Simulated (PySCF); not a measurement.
# InHCl (SMILES [Cl][InH]) at U-r2SCAN/STO-6G

Aim: the vertical doublet–quartet gap of InHCl at U-r2SCAN/STO-6G, from 2 runs. The job is set up through a Python script.

Program for the calculation: PySCF 2.14.0.

9 further runs of the same task are left out: 9 set aside as unsound or not needed.

**1. Starting point**

InHCl has 3 atoms, charge 0, and is taken as a doublet. As SMILES, `[Cl][InH]`. Geometry: relaxed at PBE0-D4/def2-TZVP.

Bond lengths: Cl1–In2 2.365 Å, In2–H3 1.773 Å. Angles: Cl1–In2–H3 115.3°.

**2. The energy at U-r2SCAN/STO-6G**

run.py reads:

```python
# [Cl][InH]
from pyscf import gto, dft

molecule = gto.Mole()
molecule.atom = '''
Cl    -3.117670     0.749843    -1.639148
In     0.773843     1.024987     0.540651
H      2.323229    -1.897096     1.073553
'''
molecule.spin = 1
molecule.basis = 'sto-6g'
molecule.verbose = 3
molecule.max_memory = 1860
molecule.unit = 'bohr'
molecule.build()

myscf = dft.UKS(molecule, xc='r2scan')
myscf.grids.level = 5
myscf.conv_tol = 1e-10
myscf.kernel()
if not myscf.converged:
    myscf = myscf.newton().run(myscf.mo_coeff, myscf.mo_occ)

e_tot = myscf.e_tot
print('E(%s) = %.9f' % ('R2SCAN', e_tot))
```

Command:

```bash
$ OMP_NUM_THREADS=1 python run.py
```

Standard output:

```text
WARN: HOMO -0.454429626445525 >= LUMO -0.454429626445516

converged SCF energy = -6174.17489820646  <S^2> = 0.75311262  2S+1 = 2.0031102
E(R2SCAN) = -6174.174898206
```

Wall time 12 s (1 thread of Arm Neoverse V1, shared host); peak memory 0.27 GiB.

**3. The quartet**

job.py reads:

```python
from pyscf import gto, dft

molecule = gto.Mole()
molecule.atom = 'Cl -1.649800 0.396800 -0.867400; In 0.409500 0.542400 0.286100; H 1.229400 -1.003900 0.568100'
molecule.max_memory = 1860
molecule.basis = 'sto-6g'
molecule.verbose = 3
molecule.charge = 0
molecule.spin = 3
molecule.build()

mf = dft.UKS(molecule)
mf.xc = 'r2scan'
mf.conv_tol = 1e-10
mf.grids.level = 5
mf.kernel()
if not mf.converged:
    mf = mf.newton().run(mf.mo_coeff, mf.mo_occ)

etot = mf.e_tot
print('Final energy', etot)
```

Command:

```bash
$ OMP_NUM_THREADS=1 python job.py
```

Standard output:

```text
WARN: HOMO -0.376657002511125 >= LUMO -0.597219312206978

WARN: HOMO 0.0735004892440281 >= LUMO 0.0322667622115534

WARN: HOMO -0.0155975893012606 >= LUMO -0.186047539574306

WARN: HOMO -0.0219472934997009 >= LUMO -0.185368265768233

WARN: HOMO -0.0177212907766569 >= LUMO -0.17916816597617

WARN: HOMO -0.0207713251578904 >= LUMO -0.186948098150469

WARN: HOMO -0.0215416657238285 >= LUMO -0.188918953211664

WARN: HOMO -0.0217320957816795 >= LUMO -0.188858173985032

WARN: HOMO -0.0216655220730732 >= LUMO -0.188766842161048

WARN: HOMO -0.0216735230988078 >= LUMO -0.18873263128916

WARN: HOMO -0.0216726374211448 >= LUMO -0.188732020274095

WARN: HOMO -0.0216723719632459 >= LUMO -0.188731815159937

WARN: HOMO -0.0216722244626336 >= LUMO -0.18873167399907

converged SCF energy = -6174.01515440439  <S^2> = 3.7517674  2S+1 = 4.0008836
Final energy -6174.015154404388
```

Run time: 14 s. Hardware: 1 thread of Arm Neoverse V1, shared host; peak memory 0.27 GiB.

**4. What came out**

Level: U-r2SCAN/STO-6G.

```
                                        quantity           value
                           doublet: total energy  -6174.17490 Eh
                          doublet: dipole moment          3.25 D
     doublet: HOMO energy (highest over α and β)        -2.28 eV
      doublet: LUMO energy (lowest over α and β)         0.01 eV
                                   doublet: ⟨S²⟩           0.753
                           quartet: total energy  -6174.01515 Eh
                          quartet: dipole moment          2.12 D
     quartet: HOMO energy (highest over α and β)        -0.59 eV
                                   quartet: ⟨S²⟩           3.752
vertical energy of the quartet above the doublet        4.347 eV
```

At this shape the quartet lies 4.35 eV (419 kJ/mol) above the doublet. In a minimal basis such a difference can be off by several eV, whatever the method. Mulliken charges (doublet) run from -0.42 on Cl1 to +0.57 on In2. Relativity is left out (doublet) although the molecule holds a heavy atom. Mulliken charges (quartet) run from -0.26 on Cl1 to +0.33 on In2. Relativity is left out (quartet) although the molecule holds a heavy atom.
